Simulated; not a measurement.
**Be2Br: a trial structure relaxed**

Aim: relax Be2Br from this start, random cell with space group P2/m (No. 10), and see where it ends.

Program: an electronic-structure code. Level of theory: DFT PBE, scalar-relativistic, plane waves, PAW. These are calculated values, not measurements.

## Step 1: Starting point

Symmetry: P2/m, No. 10, monoclinic system. The conventional cell has a = 3.399 Å, b = 6.508 Å, c = 5.203 Å, α = 90.00°, β = 108.75°, γ = 90.00°. Be (site symmetry 1) is surrounded by 2 Be at 1.63 to 2.17 Å and 2 Br at 1.81 to 2.32 Å. 

Coordinates:

```cif
data_structure
_symmetry_space_group_name_H-M 'P 1'
_symmetry_Int_Tables_number 1
_cell_length_a 3.3988
_cell_length_b 6.5081
_cell_length_c 5.2032
_cell_angle_alpha 90.000
_cell_angle_beta 108.750
_cell_angle_gamma 90.000
_cell_volume 108.99
loop_
_atom_site_label
_atom_site_type_symbol
_atom_site_fract_x
_atom_site_fract_y
_atom_site_fract_z
_atom_site_occupancy
Be1 Be 0.44263 0.66667 0.83564 1
Be2 Be 0.44263 0.33333 0.83564 1
Be3 Be 0.55737 0.66667 0.16436 1
Be4 Be 0.55737 0.33333 0.16436 1
Br1 Br 0.99218 0.50000 0.75000 1
Br2 Br 0.00782 0.50000 0.25000 1
```

## Step 2: A loose first relaxation

input.yaml

```yaml
crystal:
  lattice:
    - [3.3987573979, 0.0, 0.0]
    - [0.0, 6.5081309161, 0.0]
    - [-1.672508394, 0.0, 4.9270886058]
  atoms:
    - { symbol: Be, position: [0.4426324658, 0.6666666667, 0.8356439514] }
    - { symbol: Be, position: [0.4426324658, 0.3333333333, 0.8356439514] }
    - { symbol: Be, position: [0.5573675342, 0.6666666667, 0.1643560486] }
    - { symbol: Be, position: [0.5573675342, 0.3333333333, 0.1643560486] }
    - { symbol: Br, position: [0.9921824049, 0.5, 0.75] }
    - { symbol: Br, position: [0.0078175951, 0.5, 0.25] }
basis:
  ecutwfc: 420
kpoints:
  mp_grid: { grid: [6, 4, 4] }
hamiltonian:
  xc: pbe
scf:
  occupations: { method: gaussian, width: 0.1 }
  lower_state_search: "off"
output:
  forces: true
  stress: true
  eigenvalues: true
relax:
  adjacent_minimum: "off"
  f_tol: 0.04
  max_steps: 70
  cell: { stress_tol: 0.4 }
```

The run is started by

```bash
$ dft run input.yaml --threads 1 --pin off --max-ram 2560MiB --backend cpu --events-out ev --progress --plain --runs-dir out
```

The program printed:

```text
Warning: RAYON_NUM_THREADS=1 ignored (pool sized by the plan → 1); use --threads N
Engine: dft, aarch64-unknown-linux-gnu
Pseudopotentials: kind: paw
Pseudopotential: Be, paw, valence charge 2, recommended cutoff 420 eV (normal), Be.paw
Pseudopotential: Br, paw, valence charge 7, recommended cutoff 420 eV (normal), Br.paw
Functional definition: PBE
  parameter kappa = 0.804
  parameter beta = 0.06672455060314922
  exchange = pbe_x(kappa = kappa, mu = beta*pi^2/3)
  correlation = pbe_c(beta = beta)
Crystal: 6 atoms, lattice volume = 108.985 Å³
Basis set: ecut = 420 eV, 2145 PW (Γ), exchange–correlation on 48×90×72 points (8 copies of the dense FFT grid, shifted against one another)
Bands: 17, of which v1, the nominal top of the filled ones, is band 11 counted from 1 (10 counted from 0)
Symmetry: 4 space group operations
Space group: P2/m (ITA 10), of the structure as read, at distance tolerance 4.8e-5 Å
k-points: 42 of 96
Non-local potential: Be, projectors of the file, l = 0: 2, l = 1: 2, l = 2: 1
Non-local potential: Br, projectors of the file, l = 0: 2, l = 1: 2, l = 2: 2
PAW form: soft (Blöchl's): semilocal exchange-correlation on the pseudo side does not see the compensation charge
PAW one-centre angular grid: Be, 110 points (default); XC on 64 Gauss nodes
PAW one-centre angular grid: Br, 110 points (default); XC on 64 Gauss nodes
Initial density: superposition of atomic densities (neutral atoms: chi_scale 0, normalization atom), corrected by the library's trained network
Initial wavefunctions: pseudopotential atomic-orbital guess
Functional: x = pbe(κ = 0.804, μ = 0.2195149727645171), c = pbe(β = 0.06672455060314922)
SCF iter   1: F=—  HF=-5920.689124 eV  |F-HF|=—  |Δ(HF+E_count)|=         —  Δρ=1.52e-2  dr2=4.96e-1  ethr=1.77e-3  ⟨swp⟩=9.6  Hψ=5890  notcnv=0
preconditioner: auto → LDOS  [metal: Δε(μ)=0.020 eV  Ē_g=7.877 eV  σ=0.100 eV  W_gap=0.11  n_scr=14 (ndim 8)  ℏωp=15.1 eV  f_vac=0.100  D(μ)=3.36/eV (n_scr^D=26)  β→1.0]
SCF iter   2: F=—  HF=-5920.642147 eV  |F-HF|=—  |Δ(HF+E_count)|=   4.70e-2  Δρ=1.23e-2  dr2=4.24e-1  ethr=1.77e-3  ⟨swp⟩=2.9  Hψ=1675  notcnv=0  defer=36
SCF iter   3: F=—  HF=-5920.566464 eV  |F-HF|=—  |Δ(HF+E_count)|=   7.57e-2  Δρ=2.08e-3  dr2=1.19e-2  ethr=1.77e-3  ⟨swp⟩=2.0  Hψ=1239  notcnv=0  defer=36
SCF iter   4: F=—  HF=-5920.564619 eV  |F-HF|=—  |Δ(HF+E_count)|=   1.84e-3  Δρ=5.69e-4  dr2=6.99e-4  ethr=5.40e-5  ⟨swp⟩=2.1  Hψ=1174  notcnv=0  defer=36
SCF iter   5: F=—  HF=-5920.564910 eV  |F-HF|=—  |Δ(HF+E_count)|=   2.91e-4  Δρ=2.20e-4  dr2=9.84e-5  ethr=3.18e-6  ⟨swp⟩=2.3  Hψ=1078  notcnv=0  defer=36
SCF iter   6: F=—  HF=-5920.565048 eV  |F-HF|=—  |Δ(HF+E_count)|=   1.38e-4  Δρ=6.41e-5  dr2=6.60e-6  ethr=4.47e-7  ⟨swp⟩=2.0  Hψ=1068  notcnv=0  defer=36
SCF iter   7: F=—  HF=-5920.565055 eV  |F-HF|=—  |Δ(HF+E_count)|=   6.88e-6  Δρ=2.08e-5  dr2=7.70e-7  ethr=3.00e-8  ⟨swp⟩=2.2  Hψ=1091  notcnv=0  defer=36
SCF iter   8: F=—  HF=-5920.565056 eV  |F-HF|=—  |Δ(HF+E_count)|=   1.13e-6  Δρ=7.47e-6  dr2=3.00e-7  ethr=4.55e-10  ⟨swp⟩=11.3  Hψ=4425  notcnv=0
SCF iter   9: F=-5920.565056 eV  HF=-5920.565056 eV  |F-HF|=8.35e-9  |Δ(HF+E_count)|=   1.01e-7  Δρ=3.26e-6  dr2=2.29e-8  ethr=4.55e-10  ⟨swp⟩=4.3  Hψ=3214  notcnv=0
SCF 1 converged in 9 iterations: F = -5920.565056 eV  dr2 = 2.29e-8
relax step   1: F+E_penalty+E_count = -5920.56505576 eV  Δ(F+E_penalty+E_count) = +0.000e0 eV  max|allowed force component| = 8.183e0 eV/Å  Δτ_max = 0.0000 Å  P = +44.419 GPa  Ω = 108.985 Å³  (9 SCF iters, dr2 threshold 1.00e-7 eV, accepted)
[... from here on, the SCF cycles and remarks between the steps are left out ...]
relax step   2: F+E_penalty+E_count = -5924.96645003 eV  Δ(F+E_penalty+E_count) = -4.401e0 eV  max|allowed force component| = 5.844e0 eV/Å  Δτ_max = 0.0921 Å  P = +27.882 GPa  Ω = 117.579 Å³  energy of the carried Pulay correction = -1.064e-3 eV  (8 SCF iters, dr2 threshold 6.00e-7 eV, accepted)
relax step   3: F+E_penalty+E_count = -5928.05578079 eV  Δ(F+E_penalty+E_count) = -3.089e0 eV  max|allowed force component| = 2.838e0 eV/Å  Δτ_max = 0.1432 Å  P = +15.709 GPa  Ω = 126.376 Å³  energy of the carried Pulay correction = -2.073e-3 eV  (8 SCF iters, dr2 threshold 6.00e-7 eV, accepted)
relax step   4: F+E_penalty+E_count = -5929.59530647 eV  Δ(F+E_penalty+E_count) = -1.540e0 eV  max|allowed force component| = 1.145e0 eV/Å  Δτ_max = 0.0980 Å  P = +9.016 GPa  Ω = 135.690 Å³  energy of the carried Pulay correction = -3.064e-3 eV  (7 SCF iters, dr2 threshold 6.00e-7 eV, accepted)
relax step   5: F+E_penalty+E_count = -5930.43501664 eV  Δ(F+E_penalty+E_count) = -8.397e-1 eV  max|allowed force component| = 4.529e-1 eV/Å  Δτ_max = 0.0590 Å  P = +5.007 GPa  Ω = 144.251 Å³  energy of the carried Pulay correction = -3.911e-3 eV  (7 SCF iters, dr2 threshold 6.00e-7 eV, accepted)
relax step   6: F+E_penalty+E_count = -5930.91409649 eV  Δ(F+E_penalty+E_count) = -4.791e-1 eV  max|allowed force component| = 1.891e-1 eV/Å  Δτ_max = 0.0345 Å  P = +2.665 GPa  Ω = 150.628 Å³  energy of the carried Pulay correction = -4.506e-3 eV  (7 SCF iters, dr2 threshold 6.00e-7 eV, accepted)
relax step   7: F+E_penalty+E_count = -5931.22116940 eV  Δ(F+E_penalty+E_count) = -3.071e-1 eV  max|allowed force component| = 1.121e-1 eV/Å  Δτ_max = 0.0387 Å  P = +1.147 GPa  Ω = 154.252 Å³  energy of the carried Pulay correction = -4.832e-3 eV  (6 SCF iters, dr2 threshold 6.00e-7 eV, accepted)
relax step   8: F+E_penalty+E_count = -5931.44258338 eV  Δ(F+E_penalty+E_count) = -2.214e-1 eV  max|allowed force component| = 2.331e-1 eV/Å  Δτ_max = 0.0441 Å  P = +0.256 GPa  Ω = 154.475 Å³  energy of the carried Pulay correction = -4.852e-3 eV  (6 SCF iters, dr2 threshold 6.00e-7 eV, accepted)
relax step   9: F+E_penalty+E_count = -5931.66986087 eV  Δ(F+E_penalty+E_count) = -2.273e-1 eV  max|allowed force component| = 5.240e-1 eV/Å  Δτ_max = 0.0630 Å  P = -0.463 GPa  Ω = 149.290 Å³  energy of the carried Pulay correction = -4.384e-3 eV  (7 SCF iters, dr2 threshold 6.00e-7 eV, accepted)
relax step  10: F+E_penalty+E_count = -5932.03404586 eV  Δ(F+E_penalty+E_count) = -3.642e-1 eV  max|allowed force component| = 5.437e-1 eV/Å  Δτ_max = 0.0741 Å  P = -1.044 GPa  Ω = 141.812 Å³  energy of the carried Pulay correction = -3.675e-3 eV  (7 SCF iters, dr2 threshold 6.00e-7 eV, accepted)
relax step  11: F+E_penalty+E_count = -5932.56091086 eV  Δ(F+E_penalty+E_count) = -5.269e-1 eV  max|allowed force component| = 8.707e-1 eV/Å  Δτ_max = 0.0887 Å  P = -1.433 GPa  Ω = 133.953 Å³  energy of the carried Pulay correction = -2.885e-3 eV  (7 SCF iters, dr2 threshold 6.00e-7 eV, accepted)
relax step  12: F+E_penalty+E_count = -5933.36057624 eV  Δ(F+E_penalty+E_count) = -7.997e-1 eV  max|allowed force component| = 9.715e-1 eV/Å  Δτ_max = 0.1087 Å  P = -2.780 GPa  Ω = 126.056 Å³  energy of the carried Pulay correction = -2.038e-3 eV  (7 SCF iters, dr2 threshold 6.00e-7 eV, accepted)
relax step  13: F+E_penalty+E_count = -5934.08570488 eV  Δ(F+E_penalty+E_count) = -7.251e-1 eV  max|allowed force component| = 7.266e-1 eV/Å  Δτ_max = 0.0988 Å  P = -2.174 GPa  Ω = 118.565 Å³  energy of the carried Pulay correction = -1.181e-3 eV  (7 SCF iters, dr2 threshold 6.00e-7 eV, accepted)
relax step  14: F+E_penalty+E_count = -5934.20038208 eV  Δ(F+E_penalty+E_count) = -1.147e-1 eV  max|allowed force component| = 3.127e-1 eV/Å  Δτ_max = 0.1159 Å  P = -0.055 GPa  Ω = 111.976 Å³  energy of the carried Pulay correction = -3.797e-4 eV  (7 SCF iters, dr2 threshold 6.00e-7 eV, accepted)
relax step  15: F+E_penalty+E_count = -5934.26220542 eV  Δ(F+E_penalty+E_count) = -6.182e-2 eV  max|allowed force component| = 6.918e-2 eV/Å  Δτ_max = 0.0547 Å  P = +0.241 GPa  Ω = 109.160 Å³  energy of the carried Pulay correction = -2.249e-5 eV  (7 SCF iters, dr2 threshold 6.00e-7 eV, accepted)
relax step  16: F+E_penalty+E_count = -5934.26625120 eV  Δ(F+E_penalty+E_count) = -4.046e-3 eV  max|allowed force component| = 5.055e-2 eV/Å  Δτ_max = 0.0085 Å  P = -0.016 GPa  Ω = 109.134 Å³  energy of the carried Pulay correction = -1.918e-5 eV  (5 SCF iters, dr2 threshold 6.00e-7 eV, accepted)
relax step  17: F+E_penalty+E_count = -5934.26688300 eV  Δ(F+E_penalty+E_count) = -6.318e-4 eV  max|allowed force component| = 9.064e-3 eV/Å  Δτ_max = 0.0039 Å  P = +0.006 GPa  Ω = 109.048 Å³  energy of the carried Pulay correction = -8.080e-6 eV  (5 SCF iters, dr2 threshold 1.60e-7 eV, accepted)
relax step  18: F+E_penalty+E_count = -5934.57818121 eV  Δ(F+E_penalty+E_count) = -3.113e-1 eV  max|allowed force component| = 2.967e-2 eV/Å  Δτ_max = 0.0000 Å  P = +2.044 GPa  Ω = 109.048 Å³  stress off target by 5.51e0 GPa  SCF on the basis re-selected at this cell (its energy is not comparable with the rows above)  (7 SCF iters)
relax step  19: F+E_penalty+E_count = -5934.67164867 eV  Δ(F+E_penalty+E_count) = -9.347e-2 eV  max|allowed force component| = 8.198e-2 eV/Å  Δτ_max = 0.0238 Å  P = +2.006 GPa  Ω = 108.383 Å³  energy of the carried Pulay correction = +4.731e-5 eV  (7 SCF iters, dr2 threshold 6.00e-7 eV, accepted)
relax step  20: F+E_penalty+E_count = -5934.75020747 eV  Δ(F+E_penalty+E_count) = -7.856e-2 eV  max|allowed force component| = 2.087e-1 eV/Å  Δτ_max = 0.0541 Å  P = +1.186 GPa  Ω = 113.204 Å³  energy of the carried Pulay correction = -5.114e-4 eV  (7 SCF iters, dr2 threshold 6.00e-7 eV, accepted)
relax step  21: F+E_penalty+E_count = -5934.79413615 eV  Δ(F+E_penalty+E_count) = -4.393e-2 eV  max|allowed force component| = 2.179e-1 eV/Å  Δτ_max = 0.0325 Å  P = +0.398 GPa  Ω = 114.821 Å³  energy of the carried Pulay correction = -7.370e-4 eV  (6 SCF iters, dr2 threshold 6.00e-7 eV, accepted)
relax step  22: F+E_penalty+E_count = -5934.82740387 eV  Δ(F+E_penalty+E_count) = -3.327e-2 eV  max|allowed force component| = 1.018e-1 eV/Å  Δτ_max = 0.0416 Å  P = +0.232 GPa  Ω = 117.939 Å³  energy of the carried Pulay correction = -1.208e-3 eV  (7 SCF iters, dr2 threshold 6.00e-7 eV, accepted)
relax step  23: F+E_penalty+E_count = -5934.84274131 eV  Δ(F+E_penalty+E_count) = -1.534e-2 eV  max|allowed force component| = 9.815e-3 eV/Å  Δτ_max = 0.0459 Å  P = +0.055 GPa  Ω = 121.766 Å³  energy of the carried Pulay correction = -1.875e-3 eV  (6 SCF iters, dr2 threshold 6.00e-7 eV, accepted)
relax step  24: F+E_penalty+E_count = -5934.84465891 eV  Δ(F+E_penalty+E_count) = -1.918e-3 eV  max|allowed force component| = 1.176e-2 eV/Å  Δτ_max = 0.0179 Å  P = +0.068 GPa  Ω = 123.103 Å³  energy of the carried Pulay correction = -2.137e-3 eV  (8 SCF iters, accepted)
relax step  25: F+E_penalty+E_count = -5934.85275799 eV  Δ(F+E_penalty+E_count) = -8.099e-3 eV  max|allowed force component| = 9.185e-3 eV/Å  Δτ_max = 0.0000 Å  P = +0.139 GPa  Ω = 123.103 Å³  stress off target by 3.38e-1 GPa  SCF on the basis re-selected at this cell (its energy is not comparable with the rows above)  (4 SCF iters)
basis re-selected at this cell: Δ(F+E_penalty+E_count) = -8.099e-3 eV, ΔP = +0.071 GPa vs the last step (what re-selecting the basis moved, of the pressure what is left beyond the Pulay correction that the steps carried, after the strain that the cell walked since its last selection, with what the two solves' SCF thresholds leave and, on support functions, any second-order correction that the steps lacked; it is no measure of the basis error at this ecutwfc). The dense FFT grid was sized anew with the basis: this SCF ran on 24×30×60 points, the steps before it on 24×30×54, so part of this shift can come from that change (see relax.cell in the input reference). This SCF's stress stands 3.38e-1 GPa from its target on what of the cell is left free (relax.cell.stress_tol is 4.00e-1 GPa) and its largest allowed force component is 9.18e-3 eV/Å (relax.f_tol is 4.00e-2 eV/Å): within both
SCF converged after 4 iterations
Free energy (F): -5934.852758 eV
Harris-Foulkes:  -5934.852758 eV  (|F-HF|=9.31e-10)
Internal energy: -5934.841453 eV  (E = F + TS)
E sigma→0 (E₀):  -5934.847105 eV
Entropy (-TS):   -0.011305 eV (-1.884 meV/atom)
Fermi energy:    4.331575 eV
--- Per-component energies (eV) ---
  E_band       = -64.102551
  E_kinetic    = 337.118451
  E_local      = -611.318778  (includes V_loc(G=0)·N_el)
  E_nonlocal   = 160.828043
  E_hartree    = 180.143487
  E_xc         = -601.396859
  E_vxc        = -281.771984  (∫ρ·V_xc dr)
  E_paw        = -4731.829116  (= ΣΔE_a)
  E_vpaw       = -29.245409  (= ΣTr[D̂ρ^β])
  E_aug_tail   = -0.000002  (compensation charges beyond the density's cutoff)
  E_ewald      = -668.386678
  E_smearing   = -0.011305  (= −TS)
  E_closure    = 0.000000  (closes the sum)
  Σ components = -5934.852758   (vs F -5934.852758, Δ=0.00e0)
--- Forces (eV/Å), atoms counted from 1 ---
  atom   1  Be    -0.00249335    -0.00627586    -0.00918499
  atom   2  Be    -0.00249335     0.00627586    -0.00918499
  atom   3  Be     0.00249335    -0.00627586     0.00918499
  atom   4  Be     0.00249335     0.00627586     0.00918499
  atom   5  Br     0.00408342     0.00000000     0.00408818
  atom   6  Br    -0.00408342     0.00000000    -0.00408818
  max |Σ_I F_I| component: 1.73e-18 eV/Å
--- Stress (GPa, compression-positive) ---
        0.167791       0.000000      -0.014247
        0.000000      -0.088183       0.000000
       -0.014247       0.000000       0.337072
  P = ⅓ Tr σ = 0.1389 GPa (1.389 kbar)
--- Band table (eV; the first three rows and the last of 42) ---
  k-point 0: bands = ["-13.6053", "-13.5239", "-3.5583", "-1.7700", "-1.2352", "-1.1173", "-0.2649", "-0.2317", "-0.1725", "2.3727", "2.7149", "4.7850", "5.5630", "5.8396", "7.4988", "8.3983", "9.2300"]
  k-point 1: bands = ["-13.5945", "-13.5352", "-3.4674", "-2.0232", "-1.2186", "-1.1350", "-0.2550", "-0.1492", "-0.0778", "2.4354", "2.6612", "4.9156", "5.5799", "5.6826", "7.4667", "8.5268", "9.0925"]
  k-point 2: bands = ["-13.5749", "-13.5552", "-3.3507", "-2.2690", "-1.1810", "-1.1737", "-0.2706", "-0.1320", "0.0739", "2.5277", "2.5831", "5.1492", "5.4157", "5.5971", "7.4357", "8.6757", "9.0893"]
  k-point 41: bands = ["-12.8392", "-12.8201", "-4.2415", "-4.0319", "-1.5388", "-1.3628", "-1.3378", "-0.9534", "0.4470", "1.3674", "2.8330", "4.5657", "4.6795", "5.8220", "6.7477", "7.6345", "8.5997"]
--- Relaxed structure (23 steps of the walk, 23 accepted, 2 SCFs on fresh bases) ---
  F+E_penalty+E_count = -5934.85275799 eV   max|allowed force component| = 9.185e-3 eV/Å   (the final SCF, on the basis selected at the relaxed cell)
  cell:  # Å, volume = 123.1029 Å³
    - [3.3592800392168156, 0.0, -0.00205378378516163]
    - [0.0, 4.268237769837062, 0.0]
    - [-1.6560591354802623, 0.0, 8.586666385404996]
  atoms:
    - { symbol: Be, position: [0.43802726250351565, 0.759662254569696, 0.873022629654403] }
    - { symbol: Be, position: [0.43802726250351565, 0.24033774543030406, 0.873022629654403] }
    - { symbol: Be, position: [0.561972737496484, 0.759662254569696, 0.12697737034559659] }
    - { symbol: Be, position: [0.561972737496484, 0.24033774543030406, 0.12697737034559656] }
    - { symbol: Br, position: [0.8624807431501542, 0.5, 0.7227007164063475] }
    - { symbol: Br, position: [0.13751925684984592, 0.5, 0.2772992835936527] }
```

It took 2.9 min on 1 thread of Arm Neoverse V1, shared host; peak memory 0.39 GiB.

Relaxation path:

| step | energy from step 1 (eV/cell) | largest force component (eV/Å) | pressure (GPa) | volume (Å³) |
| --- | --- | --- | --- | --- |
| 1 | 0.0000 | 8.1830 | 44.42 | 108.99 |
| 2 | -4.4014 | 5.8435 | 27.88 | 117.58 |
| 3 | -7.4907 | 2.8382 | 15.71 | 126.38 |
| 4 | -9.0302 | 1.1450 | 9.02 | 135.69 |
| 5 | -9.8700 | 0.4529 | 5.01 | 144.25 |
| 6 | -10.3490 | 0.1891 | 2.66 | 150.63 |
| 7 | -10.6561 | 0.1121 | 1.15 | 154.25 |
| 8 | -10.8775 | 0.2331 | 0.26 | 154.47 |
| 9 | -11.1048 | 0.5240 | -0.46 | 149.29 |
| 10 | -11.4690 | 0.5437 | -1.04 | 141.81 |
| 11 | -11.9959 | 0.8707 | -1.43 | 133.95 |
| 12 | -12.7955 | 0.9715 | -2.78 | 126.06 |
| 13 | -13.5206 | 0.7266 | -2.17 | 118.57 |
| 14 | -13.6353 | 0.3127 | -0.05 | 111.98 |
| 15 | -13.6971 | 0.0692 | 0.24 | 109.16 |
| 16 | -13.7012 | 0.0506 | -0.02 | 109.13 |
| 17 | -13.7018 | 0.0091 | 0.01 | 109.05 |
| 18 | -14.0131 | 0.0297 | 2.04 | 109.05 |
| 19 | -14.1066 | 0.0820 | 2.01 | 108.38 |
| 20 | -14.1852 | 0.2087 | 1.19 | 113.20 |
| 21 | -14.2291 | 0.2179 | 0.40 | 114.82 |
| 22 | -14.2623 | 0.1018 | 0.23 | 117.94 |
| 23 | -14.2777 | 0.0098 | 0.05 | 121.77 |
| 24 | -14.2796 | 0.0118 | 0.07 | 123.10 |
| 25 | -14.2877 | 0.0092 | 0.14 | 123.10 |

Step 1 is the start. Steps 18, 25 each repeat the geometry before them on a plane-wave basis chosen anew, so the energy can jump there without any move.

|  | before | after | change |
| --- | --- | --- | --- |
| a (Å) | 3.399 | 3.359 | -1.2 % |
| b (Å) | 6.508 | 4.268 | -34.4 % |
| c (Å) | 5.203 | 8.745 | +68.1 % |
| β (°) | 108.75 | 100.95 | -7.2 % |
| volume (Å³/atom) | 18.16 | 20.52 | +13.0 % |
| shortest distance (Å) | 1.627 | 2.052 | +26.1 % |
| space group (0.01 Å) | P2/m | P2/m | same |

The end holds layers, chains or molecules that no bond joins, and this functional has no dispersion term, so the space between them comes out too large.

The run keeps the 4 symmetry operations of the start, so it could not have lowered the symmetry.

(Part 1 of 2 ends here.)
